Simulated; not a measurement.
# CBrCl₂+: an energy map over bond length Cl1–C2 and bond length C2–Br4

Aim: map the energy of CBrCl₂, SMILES Cl[C+](Cl)Br, charge +1 over two coordinates, and find its wells, ridges and stiffness.

Method: RKS PBE0-D4/def2-SVP; program: unnamed code.

### Step 1. Where the work starts

SMILES `Cl[C+](Cl)Br`, 4 atoms, charge 1, spin multiplicity 1.

Atoms are counted from 1 here; the program's logs count them from 0.

Bond lengths: Cl1–C2 1.665 Å, C2–Cl3 1.665 Å, C2–Br4 1.823 Å. Angles: Cl1–C2–Cl3 119.6°, Cl1–C2–Br4 120.2°, Cl3–C2–Br4 120.2°.

Geometry (Å):

```xyz
4

Cl    1.24852   -0.40273    1.05585
C    -0.00108   -0.03107    0.02007
Cl   -1.29990   -1.06526   -0.10645
Br    0.05246    1.49908   -0.96947
```

### Step 2. Geometry optimisation

Input file input.yaml:

```yaml
crystal:
  periodic: [false, false, false]
  atoms:
    - { symbol: Cl, position_ang: [1.248518, -0.402733, 1.055849] }
    - { symbol: C, position_ang: [-0.00108, -0.031071, 0.020074] }
    - { symbol: Cl, position_ang: [-1.299895, -1.065263, -0.10645] }
    - { symbol: Br, position_ang: [0.052458, 1.499078, -0.969473] }
total_charge: 1
basis:
  gaussian: { orbitals: def2-SVP }
hamiltonian:
  xc: pbe0
  dispersion: d4
output:
  forces: true
relax:
  f_tol: 0.003
  max_steps: 120
```

Run with:

```
$ dft run input.yaml --threads 1 --pin off --max-ram 2560MiB --backend cpu --events-out ev --progress --plain --runs-dir out
```

Output, shortened:

```text
Warning: RAYON_NUM_THREADS=1 ignored (pool sized by the plan → 1); use --threads N
[...]
Functional definition: PBE0
[...]
837 factors; integrals over basis functions are off by at most 2.1e-4 eV
[...]
mean field -96084.07802776 eV, -3531.0247393931 hartree, gradient 3.1e-5 eV, S^2 0.000000; 0 other end points of the search recorded, 0 dependent functions left out
[...]
reference -96084.07804472 eV, -3531.0247400161 hartree; 37, 37 occupied and 45, 45 virtual orbitals, 837 factors
relax step   1: F+E_penalty+E_count = -96084.19557431 eV  Δ(F+E_penalty+E_count) = +0.000e0 eV  max|allowed force component| = 4.766e-1 eV/Å  Δτ_max = 0.0000 Å  (26 SCF iters, accepted)
[...]
relax step   3: F+E_penalty+E_count = -96084.20244347 eV  Δ(F+E_penalty+E_count) = +5.457e-3 eV  max|allowed force component| = 3.153e-1 eV/Å  Δτ_max = 0.0298 Å  (32 SCF iters, rejected (line search))
[...]
relax step   4: F+E_penalty+E_count = -96084.21019203 eV  Δ(F+E_penalty+E_count) = -2.292e-3 eV  max|allowed force component| = 2.629e-3 eV/Å  Δτ_max = 0.0069 Å  (33 SCF iters, accepted)
837 factors; integrals over basis functions are off by at most 2.3e-4 eV
mean field -96084.09211216 eV, -3531.0252569850 hartree, gradient 9.9e-6 eV, S^2 0.000000; 1 other end points of the search recorded, 0 dependent functions left out
[...]
reference -96084.09212906 eV, -3531.0252576062 hartree; 37, 37 occupied and 45, 45 virtual orbitals, 837 factors
Total energy: -96084.21020894 eV, -3531.0295969616 hartree
Atom 0 at     1.236672    -0.399359     1.045614 Å, force     0.000199     0.000744    -0.000244 eV/Å
Atom 1 at    -0.001065    -0.030420     0.019681 Å, force     0.000140     0.001272    -0.001133 eV/Å
Atom 2 at    -1.287218    -1.055499    -0.105510 Å, force    -0.000229     0.000613    -0.000426 eV/Å
Atom 3 at     0.051612     1.485289    -0.959786 Å, force    -0.000110    -0.002629     0.001803 eV/Å
Dipole moment:    -0.007503    -0.215993     0.139573 e Å
```

It took 14 s on 1 thread of Arm Neoverse V2, shared host; peak memory 0.17 GiB.

Relaxation path: (the energy doesn't fall at every step)

```
step  energy from step 1 (eV)  largest force component (eV/Å)
   1                   0.0000                          0.4766
   2                  -0.0123                          0.2142
   3                  -0.0069                          0.3153
   4                  -0.0146                          0.0026
```

Close pairs (by a distance rule), those that changed most:

```
  bond  before (Å)  after (Å)  change (Å)
C2–Br4       1.823      1.805      -0.018
C2–Cl3       1.665      1.649      -0.016
Cl1–C2       1.665      1.649      -0.016
```

### Step 3. Plan of the scan

The axes are (1) bond length Cl1–C2: 13 values from 1.386 to 2.144 Å; (2) bond length C2–Br4: 13 values from 1.589 to 2.257 Å.

Nothing else is relaxed (all other coordinates rigid). Energies count from the relaxed molecule at the same level.

Below, 3 of the grid's runs; all are launched alike.

### Step 4. Point bond length Cl1–C2 = 1.702 Å, bond length C2–Br4 = 1.923 Å

Input file input.yaml:

```yaml
crystal:
  periodic: [false, false, false]
  atoms:
    - { symbol: Cl, position_ang: [1.236672, -0.399359, 1.045614] }
    - { symbol: C, position_ang: [-0.040507, -0.018663, -0.013011] }
    - { symbol: Cl, position_ang: [-1.32666, -1.043743, -0.138202] }
    - { symbol: Br, position_ang: [0.015601, 1.595767, -1.056273] }
total_charge: 1
basis:
  gaussian: { orbitals: def2-SVP }
hamiltonian:
  xc: pbe0
  dispersion: d4
output:
  forces: true
```

Run with:

```
$ dft run input.yaml --threads 1 --pin off --max-ram 2560MiB --backend cpu --events-out ev --progress --plain --runs-dir out
```

Output, shortened:

```text
Warning: RAYON_NUM_THREADS=1 ignored (pool sized by the plan → 1); use --threads N
[...]
[... 1 set-up line as earlier in the session ...]
[...]
773 factors; integrals over basis functions are off by at most 1.2e-3 eV
[...]
mean field -96083.88364744 eV, -3531.0175960481 hartree, gradient 1.1e-5 eV, S^2 0.000000; 0 other end points of the search recorded, 0 dependent functions left out
[...]
reference -96083.88366464 eV, -3531.0175966800 hartree; 37, 37 occupied and 45, 45 virtual orbitals, 773 factors
Total energy: -96083.99970448 eV, -3531.0218610656 hartree
Atom 0 at     1.236672    -0.399359     1.045614 Å, force    -1.280540     0.537700    -1.165522 eV/Å
Atom 1 at    -0.040507    -0.018663    -0.013011 Å, force     0.885324     1.106171    -0.181871 eV/Å
Atom 2 at    -1.326660    -1.043743    -0.138202 Å, force     0.408174     0.407028    -0.014742 eV/Å
Atom 3 at     0.015601     1.595767    -1.056273 Å, force    -0.012957    -2.050899     1.362134 eV/Å
Dipole moment:    -0.047578    -0.299168     0.169901 e Å
```

Wall time 2.7 s (1 thread of Arm Neoverse V2, shared host); peak memory 0.16 GiB.

Energy on the map's scale: 20 kJ/mol.

### Step 5. Grid point bond length Cl1–C2 = 1.638 Å, bond length C2–Br4 = 1.811 Å

Input file input.yaml:

```yaml
crystal:
  periodic: [false, false, false]
  atoms:
    - { symbol: Cl, position_ang: [1.236672, -0.399359, 1.045614] }
    - { symbol: C, position_ang: [0.007519, -0.032978, 0.026796] }
    - { symbol: Cl, position_ang: [-1.278634, -1.058058, -0.098395] }
    - { symbol: Br, position_ang: [0.060359, 1.487424, -0.955704] }
total_charge: 1
basis:
  gaussian: { orbitals: def2-SVP }
hamiltonian:
  xc: pbe0
  dispersion: d4
output:
  forces: true
```

Run with:

```
$ dft run input.yaml --threads 1 --pin off --max-ram 2560MiB --backend cpu --events-out ev --progress --plain --runs-dir out
```

Output, shortened:

```text
Warning: RAYON_NUM_THREADS=1 ignored (pool sized by the plan → 1); use --threads N
[...]
[... 1 set-up line as earlier in the session ...]
[...]
773 factors; integrals over basis functions are off by at most 1.2e-3 eV
[...]
mean field -96084.08967240 eV, -3531.0251673256 hartree, gradient 2.7e-5 eV, S^2 0.000000; 0 other end points of the search recorded, 0 dependent functions left out
[...]
reference -96084.08968931 eV, -3531.0251679471 hartree; 37, 37 occupied and 45, 45 virtual orbitals, 773 factors
Total energy: -96084.20781853 eV, -3531.0295091157 hartree
Atom 0 at     1.236672    -0.399359     1.045614 Å, force     0.279149    -0.070344     0.222917 eV/Å
Atom 1 at     0.007519    -0.032978     0.026796 Å, force    -0.222109     0.162660    -0.248917 eV/Å
Atom 2 at    -1.278634    -1.058058    -0.098395 Å, force    -0.035872     0.004739    -0.025629 eV/Å
Atom 3 at     0.060359     1.487424    -0.955704 Å, force    -0.021169    -0.097056     0.051629 eV/Å
Dipole moment:     0.000366    -0.223891     0.149805 e Å
```

Run time: 2.7 s. Hardware: 1 thread of Arm Neoverse V2, shared host; peak memory 0.16 GiB.

Energy on the map's scale: 0.23 kJ/mol.

### Step 6. Point bond length Cl1–C2 = 2.018 Å, bond length C2–Br4 = 2.090 Å

Input file input.yaml:

```yaml
crystal:
  periodic: [false, false, false]
  atoms:
    - { symbol: Cl, position_ang: [1.236672, -0.399359, 1.045614] }
    - { symbol: C, position_ang: [-0.277633, 0.052019, -0.20956] }
    - { symbol: Cl, position_ang: [-1.563786, -0.973061, -0.334751] }
    - { symbol: Br, position_ang: [-0.216652, 1.806652, -1.343422] }
total_charge: 1
basis:
  gaussian: { orbitals: def2-SVP }
hamiltonian:
  xc: pbe0
  dispersion: d4
output:
  forces: true
```

Run with:

```
$ dft run input.yaml --threads 1 --pin off --max-ram 2560MiB --backend cpu --events-out ev --progress --plain --runs-dir out
```

Output, shortened:

```text
Warning: RAYON_NUM_THREADS=1 ignored (pool sized by the plan → 1); use --threads N
[...]
[... 1 set-up line as earlier in the session ...]
[...]
770 factors; integrals over basis functions are off by at most 1.1e-3 eV
[...]
mean field -96082.05718024 eV, -3530.9504746162 hartree, gradient 4.8e-5 eV, S^2 0.000000; 0 other end points of the search recorded, 0 dependent functions left out
[...]
reference -96082.05719814 eV, -3530.9504752742 hartree; 37, 37 occupied and 45, 45 virtual orbitals, 770 factors
Total energy: -96082.16657187 eV, -3530.9544946847 hartree
Atom 0 at     1.236672    -0.399359     1.045614 Å, force    -3.593371     1.182600    -3.052900 eV/Å
Atom 1 at    -0.277633     0.052019    -0.209560 Å, force     2.028418     1.202440     0.473695 eV/Å
Atom 2 at    -1.563786    -0.973061    -0.334751 Å, force     1.489788     1.053104     0.234795 eV/Å
Atom 3 at    -0.216652     1.806652    -1.343422 Å, force     0.075165    -3.438143     2.344411 eV/Å
Dipole moment:    -0.247426    -0.357044     0.082710 e Å
```

Wall time 2.4 s (1 thread of Arm Neoverse V2, shared host); peak memory 0.16 GiB.

That is 197 kJ/mol from the zero.

### Step 7. All points together

169 points were computed. Energies in kJ/mol, from the relaxed molecule at the same level:

| bond length C2–Br4 (Å) ↓, bond length Cl1–C2 (Å) → | 1.386 | 1.449 | 1.512 | 1.575 | 1.638 | 1.702 | 1.765 | 1.828 | 1.891 | 1.955 | 2.018 | 2.081 | 2.144 |
| --- | --- | --- | --- | --- | --- | --- | --- | --- | --- | --- | --- | --- | --- |
| 2.257 | 278 | 198 | 152 | 131 | 128 | 138 | 156 | 179 | 207 | 236 | 266 | 295 | 325 |
| 2.201 | 259 | 178 | 132 | 110 | 107 | 116 | 133 | 157 | 184 | 213 | 243 | 272 | 302 |
| 2.145 | 241 | 159 | 111 | 89 | 85 | 94 | 111 | 134 | 161 | 190 | 220 | 249 | 278 |
| 2.090 | 224 | 141 | 93 | 70 | 65 | 73 | 90 | 113 | 139 | 168 | 197 | 227 | 256 |
| 2.034 | 209 | 124 | 75 | 51 | 46 | 53 | 69 | 92 | 118 | 146 | 175 | 205 | 234 |
| 1.978 | 196 | 110 | 60 | 35 | 28 | 35 | 51 | 72 | 98 | 126 | 155 | 184 | 213 |
| 1.923 | 186 | 99 | 48 | 22 | 14 | 20 | 35 | 56 | 81 | 109 | 137 | 166 | 195 |
| 1.867 | 182 | 93 | 40 | 13 | 4 | 9 | 23 | 44 | 68 | 95 | 123 | 152 | 180 |
| 1.811 | 184 | 93 | 38 | 10 | 0 | 4 | 17 | 37 | 60 | 87 | 115 | 143 | 170 |
| 1.756 | 194 | 101 | 45 | 15 | 4 | 6 | 19 | 37 | 60 | 86 | 113 | 140 | 168 |
| 1.700 | 215 | 120 | 62 | 30 | 18 | 19 | 30 | 48 | 70 | 95 | 121 | 148 | 175 |
| 1.644 | 251 | 154 | 93 | 60 | 46 | 45 | 55 | 72 | 92 | 117 | 142 | 168 | 195 |
| 1.589 | 304 | 204 | 142 | 106 | 90 | 89 | 97 | 112 | 132 | 155 | 179 | 205 | 231 |

On the same grid, largest force on an atom (eV/Å):

```tsv
bond length C2–Br4 (Å) ↓, bond length Cl1–C2 (Å) →	1.386	1.449	1.512	1.575	1.638	1.702	1.765	1.828	1.891	1.955	2.018	2.081	2.144
2.257	17.2	11.0	6.8	3.9	4.0	4.1	4.1	4.2	4.7	4.9	4.9	4.9	4.7
2.201	17.3	11.1	6.9	4.0	4.0	4.1	4.1	4.2	4.6	4.8	4.9	4.9	4.7
2.145	17.3	11.2	6.9	4.1	3.9	4.0	4.1	4.1	4.6	4.8	4.9	4.8	4.7
2.090	17.3	11.2	6.9	4.1	3.7	3.8	3.9	4.1	4.5	4.8	4.9	4.8	4.7
2.034	17.5	11.2	6.9	4.0	3.4	3.5	3.7	4.0	4.5	4.7	4.8	4.8	4.7
1.978	17.7	11.0	6.7	3.8	2.9	3.1	3.2	3.9	4.4	4.7	4.8	4.8	4.7
1.923	17.9	11.1	6.5	3.5	2.3	2.5	3.0	3.8	4.3	4.6	4.7	4.7	4.6
1.867	18.2	11.4	6.4	3.1	1.4	1.7	2.9	3.7	4.2	4.5	4.7	4.7	4.6
1.811	18.5	11.6	6.6	3.0	0.4	1.5	2.8	3.6	4.1	4.4	4.6	4.6	4.6
1.756	18.9	11.9	6.9	3.2	1.5	2.0	2.8	3.5	4.0	4.3	4.5	4.5	4.5
1.700	19.2	12.3	7.2	4.1	3.8	3.6	4.3	4.7	4.9	5.0	4.9	4.8	4.6
1.644	19.7	12.6	7.5	7.0	6.7	6.4	6.6	7.0	7.2	7.2	7.1	7.0	6.8
1.589	20.1	13.0	11.1	10.7	10.4	10.1	9.8	10.1	10.2	10.2	10.2	10.1	9.9
```

### Step 8. Outcome

| quantity | value |
| --- | --- |
| lowest point | bond length Cl1–C2 = 1.638 Å, bond length C2–Br4 = 1.811 Å, 0.23 kJ/mol |
| highest computed point | bond length Cl1–C2 = 2.144 Å, bond length C2–Br4 = 2.257 Å, 324 kJ/mol above the lowest |
| largest force on an atom (eV/Å) | 0.4 at bond length Cl1–C2 = 1.638 Å, bond length C2–Br4 = 1.811 Å to 20.1 at bond length Cl1–C2 = 1.386 Å, bond length C2–Br4 = 1.589 Å; 0.4 at the lowest point |
| time for the whole task | 8.5 min on 1 thread, shared host |

**Reading.** The lowest computed point is at bond length Cl1–C2 = 1.638 Å, bond length C2–Br4 = 1.811 Å, 0.23 kJ/mol from the relaxed molecule at the same level. No other kind of well shows on this grid. The highest computed point, bond length Cl1–C2 = 2.144 Å, bond length C2–Br4 = 2.257 Å, lies 324 kJ/mol above the lowest. Round the minimum the two coordinates are nearly uncoupled.
